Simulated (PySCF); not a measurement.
# W(NMe)2Br2: geometry, NMR shifts and electronic excitations, part 2 of 2

PySCF 2.14.0. Atoms count from 0.

### 4 Ultraviolet spectrum: PBE0/def2-SVPD

What the job is given:

```
{"job": {"kind": "uv", "xc": "PBE0", "basis": "def2-SVPD", "ip": true, "nstates": 10}, "charge": 0, "multiplicity": 1}
W     -1.124552     0.092930    -0.931184
N     -1.262828    -0.023668     0.801384
C     -0.860216    -0.118362     2.157340
H     -0.341519     0.801724     2.476766
H     -1.735629    -0.259775     2.813096
H     -0.173918    -0.968092     2.314639
N      0.560059     0.040283    -1.356870
C      1.967953    -0.005590    -1.219493
H      2.446001    -0.134504    -2.204694
H      2.344607     0.932244    -0.776998
H      2.281759    -0.841278    -0.571144
Br    -1.896686     2.322522    -1.572120
Br    -2.174413    -1.890544    -1.908521
```

Method: TDDFT PBE0/def2-SVPD, vertical, gas phase, core orbitals frozen in the response.

The program printed:

```text
coarse grid: 59032 points
cycle   1  E = -5403.1905200143  dE = -1.431e+01  |g| = 7.142e-01  |ddm| = 8.828e+00
cycle   2  E = -5402.8957715715  dE =  2.947e-01  |g| = 1.357e+00  |ddm| = 1.924e+00
cycle   3  E = -5403.2584244038  dE = -3.627e-01  |g| = 4.942e-01  |ddm| = 1.328e+00
cycle   4  E = -5403.3131385220  dE = -5.471e-02  |g| = 1.433e-01  |ddm| = 5.530e-01
cycle   5  E = -5403.3185965115  dE = -5.458e-03  |g| = 4.335e-02  |ddm| = 2.391e-01
cycle   6  E = -5403.3190023674  dE = -4.059e-04  |g| = 7.948e-03  |ddm| = 6.256e-02
cycle   7  E = -5403.3190062099  dE = -3.843e-06  |g| = 4.989e-03  |ddm| = 1.234e-02
cycle   8  E = -5403.3190117001  dE = -5.490e-06  |g| = 1.020e-03  |ddm| = 5.041e-03
final grid: 118376 points
cycle   9  E = -5403.3189183363  dE =  1.554e-06  |g| = 2.884e-03  |ddm| = 5.212e-03
cycle  10  E = -5403.3189034046  dE =  1.493e-05  |g| = 8.568e-03  |ddm| = 9.737e-03
cycle  11  E = -5403.3189202414  dE = -1.684e-05  |g| = 1.729e-04  |ddm| = 7.286e-03
cycle  12  E = -5403.3189202487  dE = -7.311e-09  |g| = 5.106e-05  |ddm| = 2.248e-04
cycle  13  E = -5403.3189202492  dE = -4.839e-10  |g| = 2.544e-05  |ddm| = 6.174e-05
converged SCF energy = -5403.3189202492

Static polarisability (au): isotropic 133.894, principal 129.938 133.901 137.842

Singlet excitations
state   eV       nm        f      main configurations
  1   3.7394    331.6   0.00934   H->L 0.97
  2   4.1385    299.6   0.01720   H-1->L 0.88
  3   4.1611    298.0   0.00109   H-2->L 0.95
  4   4.5130    274.7   0.01308   H->L+2 0.47, H->L+1 0.44
  5   4.5956    269.8   0.00045   H->L+1 0.50, H->L+2 0.45
  6   4.8717    254.5   0.00199   H-3->L 0.82
  7   5.0762    244.2   0.00024   H->L+3 0.49, H-1->L+2 0.27, H-1->L+1 0.15
  8   5.2070    238.1   0.00196   H-2->L+1 0.42, H-5->L 0.35, H-1->L+1 0.10
  9   5.2674    235.4   0.00052   H-5->L 0.35, H-1->L+1 0.28, H-2->L+1 0.20
 10   5.2914    234.3   0.00051   H-2->L+2 0.39, H-5->L 0.26, H-1->L+2 0.21

Triplet excitations (Tamm-Dancoff, eV): 3.4218 3.7976 3.9244 4.1143
Vertical ionisation energy (delta-SCF) = 8.9196 eV
Vertical electron affinity (delta-SCF) = 0.8125 eV
```

It took 17 min on 1 thread of Intel Xeon at 2.50GHz, shared host; peak memory 1.4 GiB.

Frontier orbitals and where they lie:

```
orbital     eV                          atoms
 HOMO−3  -8.52  Br12 26 %, Br11 25 %, W0 13 %
 HOMO−2  -7.83  Br12 32 %, Br11 31 %, N6 11 %
 HOMO−1  -7.77  Br12 22 %, Br11 22 %, N1 18 %
   HOMO  -7.39    N1 27 %, N6 26 %, Br11 11 %
   LUMO  -2.24  W0 56 %, Br12 15 %, Br11 15 %
 LUMO+1  -1.21     W0 48 %, N6 24 %, Br11 9 %
 LUMO+2  -1.17     W0 48 %, N1 26 %, Br11 7 %
```

With each of the 10 states as a Gaussian band of 0.4 eV half-width at 1/e, the curve within the window shown has maxima at 294 nm (ε 1,100) L/(mol cm). Beyond the last state computed it falls off for lack of states. The curve at chosen wavelengths:

```json
{"nm": "222", "ε (L/mol/cm)": "60"}
{"nm": "229", "ε (L/mol/cm)": "117"}
{"nm": "236", "ε (L/mol/cm)": "177"}
{"nm": "243", "ε (L/mol/cm)": "240"}
{"nm": "250", "ε (L/mol/cm)": "329"}
{"nm": "257", "ε (L/mol/cm)": "465"}
{"nm": "264", "ε (L/mol/cm)": "639"}
{"nm": "270", "ε (L/mol/cm)": "793"}
{"nm": "277", "ε (L/mol/cm)": "950"}
{"nm": "284", "ε (L/mol/cm)": "1061"}
{"nm": "291", "ε (L/mol/cm)": "1117"}
{"nm": "298", "ε (L/mol/cm)": "1117"}
{"nm": "305", "ε (L/mol/cm)": "1068"}
{"nm": "312", "ε (L/mol/cm)": "983"}
{"nm": "319", "ε (L/mol/cm)": "877"}
{"nm": "326", "ε (L/mol/cm)": "761"}
{"nm": "333", "ε (L/mol/cm)": "643"}
{"nm": "340", "ε (L/mol/cm)": "529"}
{"nm": "347", "ε (L/mol/cm)": "423"}
{"nm": "353", "ε (L/mol/cm)": "342"}
{"nm": "360", "ε (L/mol/cm)": "258"}
{"nm": "367", "ε (L/mol/cm)": "190"}
{"nm": "374", "ε (L/mol/cm)": "135"}
{"nm": "381", "ε (L/mol/cm)": "94"}
{"nm": "388", "ε (L/mol/cm)": "63"}
{"nm": "395", "ε (L/mol/cm)": "42"}
```

Leading natural transition orbitals of singlet state 2: the hole lies on N1 33 %; N6 16 %; Br11, Br12 about 15 % each; the particle on W0 57 %; Br11, Br12 about 13 % each; N1, N6 about 7 % each.

Leading natural transition orbitals of singlet state 1: the hole lies on N1, N6 about 31 % each; Br11, Br12 about 9 % each; the particle on W0 57 %; Br11, Br12 about 14 % each.

Further results of this job:

```
           property  computed
  dipole moment (D)      3.93
polarisability (Å³)     19.84
 HOMO–LUMO gap (eV)      5.15
      −ε(HOMO) (eV)      7.39
```

### 5 Nuclear shieldings: wB97X-D/def2-TZVP+pcSseg-1

The job, as its differences from that of step 4:

```diff
@@ -1,2 +1,2 @@
-{"job": {"kind": "uv", "xc": "PBE0", "basis": "def2-SVPD", "ip": true, "nstates": 10}, "charge": 0, "multiplicity": 1}
+{"job": {"kind": "nmr", "xc": "wB97X-D", "basis": {"default": "pcSseg-1", "W": "def2-TZVP"}, "pop": false}, "charge": 0, "multiplicity": 1}
 W     -1.124552     0.092930    -0.931184
```

With the program's defaults for keys left out, this is: GIAO wB97X-D/pcSseg-1 W:def2-TZVP NMR shielding, scalar relativity only through core potentials, gas phase.

The program printed:

```text
coarse grid: 59032 points
cycle   1  E = -5404.2531531055  dE = -2.290e+01  |g| = 1.324e+00  |ddm| = 9.907e+00
cycle   2  E = -5403.5007021530  dE =  7.525e-01  |g| = 2.231e+00  |ddm| = 1.826e+00
cycle   3  E = -5404.3907180570  dE = -8.900e-01  |g| = 5.393e-01  |ddm| = 1.455e+00
cycle   4  E = -5404.4492281805  dE = -5.851e-02  |g| = 8.206e-02  |ddm| = 3.837e-01
cycle   5  E = -5404.4503518280  dE = -1.124e-03  |g| = 3.294e-02  |ddm| = 8.067e-02
cycle   6  E = -5404.4505809885  dE = -2.292e-04  |g| = 4.967e-03  |ddm| = 3.229e-02
cycle   7  E = -5404.4505899315  dE = -8.943e-06  |g| = 3.201e-03  |ddm| = 7.913e-03
cycle   8  E = -5404.4505925431  dE = -2.612e-06  |g| = 1.859e-03  |ddm| = 3.664e-03
final grid: 118376 points
cycle   9  E = -5404.4411217072  dE = -3.170e-05  |g| = 4.114e-03  |ddm| = 3.379e-02
cycle  10  E = -5404.4411132595  dE =  8.448e-06  |g| = 7.616e-03  |ddm| = 7.981e-03
cycle  11  E = -5404.4411252140  dE = -1.195e-05  |g| = 7.154e-04  |ddm| = 4.398e-03
cycle  12  E = -5404.4411252762  dE = -6.220e-08  |g| = 5.056e-04  |ddm| = 7.859e-04
cycle  13  E = -5404.4411253306  dE = -5.443e-08  |g| = 1.944e-04  |ddm| = 3.670e-04
cycle  14  E = -5404.4411253413  dE = -1.074e-08  |g| = 3.402e-05  |ddm| = 2.048e-04
cycle  15  E = -5404.4411253427  dE = -1.323e-09  |g| = 2.036e-05  |ddm| = 9.124e-05
cycle  16  E = -5404.4411253429  dE = -2.337e-10  |g| = 6.491e-06  |ddm| = 3.722e-05
converged SCF energy = -5404.4411253429

GIAO shielding tensors (ppm)
atom      isotropic    diamagn.    paramagn.     s11        s22        s33       span
  0 W          nan         nan         nan        nan        nan        nan        nan
  1 N     -148.983     327.033    -476.016   -447.548    -92.751     93.350    540.898
  2 C      135.371     246.893    -111.521    107.285    115.780    183.049     75.764
  3 H       27.374      29.724      -2.351     24.425     26.428     31.268      6.843
  4 H       27.946      26.333       1.613     24.206     26.388     33.244      9.038
  5 H       27.141      30.223      -3.083     24.223     26.363     30.836      6.614
  6 N     -148.148     327.071    -475.219   -442.309    -95.037     92.903    535.213
  7 C      135.408     246.994    -111.585    106.665    116.304    183.255     76.590
  8 H       27.909      26.397       1.512     24.169     26.407     33.151      8.982
  9 H       27.431      29.623      -2.192     24.473     26.431     31.387      6.914
 10 H       27.130      30.270      -3.140     24.190     26.350     30.850      6.660
 11 Br    2281.891    3126.598    -844.707   1469.929   2492.284   2883.460   1413.530
 12 Br    2274.764    3126.447    -851.683   1470.896   2488.912   2864.483   1393.587
```

Wall time 3.1 min (1 thread of Intel Xeon at 2.50GHz, shared host); peak memory 1.3 GiB.

In short: δ C2 49.1, N1 412.5, Br11 298, H3 3.89 ppm (means over like atoms).

### 6 Comparing the runs: NMR shifts

Shifts (ppm), means over like atoms, with basis size and wall time:

```
                       run    C2    H3     N1  Br11  functions     time
   PBE0/def2-TZVP+pcSseg-1  50.1  4.00  414.2   383        220  3.1 min
wB97X-D/def2-TZVP+pcSseg-1  49.1  3.89  412.5   298        220  3.1 min
```

### 7 Results

The summary covers parts 1 to 2.

```
                                                                          quantity                        value
                                              rotational constants (main isotopes)         0.83, 0.55, 0.46 GHz
 ¹³C shifts against TMS (PBE0/def2-TZVP+pcSseg-1, means over atoms taken as alike)                     50.1 ppm
  ¹H shifts against TMS (PBE0/def2-TZVP+pcSseg-1, means over atoms taken as alike)                     4.00 ppm
 ¹⁵N shifts against NH3 (PBE0/def2-TZVP+pcSseg-1, means over atoms taken as alike)                    414.2 ppm
⁷⁹Br shifts against HBr (PBE0/def2-TZVP+pcSseg-1, means over atoms taken as alike)                      383 ppm
        potential on the surface of density 0.002 e/bohr³, 1st and 99th percentile           -0.61 V and 1.08 V
                                                   lowest singlet (PBE0/def2-SVPD)  3.74 eV (332 nm), f = 0.009
                                          brightest single state of those computed  state 2, 4.14 eV, f = 0.017
                                                                    lowest triplet                      3.42 eV
                                                 vertical ionisation energy (ΔSCF)                      8.92 eV
                                                 vertical electron affinity (ΔSCF)                      0.81 eV
                                  range of the shift of Br11 (with its like atoms)               298 to 383 ppm
```

What this shows: The start of the PBE0/def2-SVP relaxation was shaken at random by about 0.03 Å, so part of the energy gained, and of the first lengths quoted, undoes that. Relaxing lowered the energy by 0.674 eV in 40 steps; the close pair that moved most is C2–H3, from 1.192 to 1.103 Å. No frequency check was run at this level, so the end point may be a saddle. At PBE0/def2-TZVP+pcSseg-1: Shielding is most anisotropic at Br11, Br12 (span 1422 ppm, paramagnetic term -925 ppm). By nearest atom (PBE0/def2-TZVP+pcSseg-1), the HOMO sits on N1, N6 about 30 % each; Br11, Br12 about 10 % each and the LUMO on W0 57 %; Br11, Br12 about 14 % each. The lowest singlet, at 3.74 eV, is HOMO→LUMO 0.97 and is weak; of the 10 states computed, the strongest absorption comes from state 2 at 4.14 eV. The lowest triplet lies 0.32 eV below the lowest singlet (triplets in Tamm-Dancoff, singlets in full TDDFT). Spin-orbit coupling, left out, mixes singlets and triplets in elements this heavy. ΔSCF puts the ionisation energy at 8.92 eV, 1.53 eV above −ε(HOMO). In ppm, Br11 (with its like atoms) moves most: its shift spreads over 85 ppm, from 298 (wB97X-D/def2-TZVP+pcSseg-1) to 383 (PBE0/def2-TZVP+pcSseg-1). Spin-orbit coupling is left out, which matters for shieldings and couplings at and beside the heavy atoms. The geometry optimisation behind these runs did not converge, so the values belong to an unrelaxed structure.
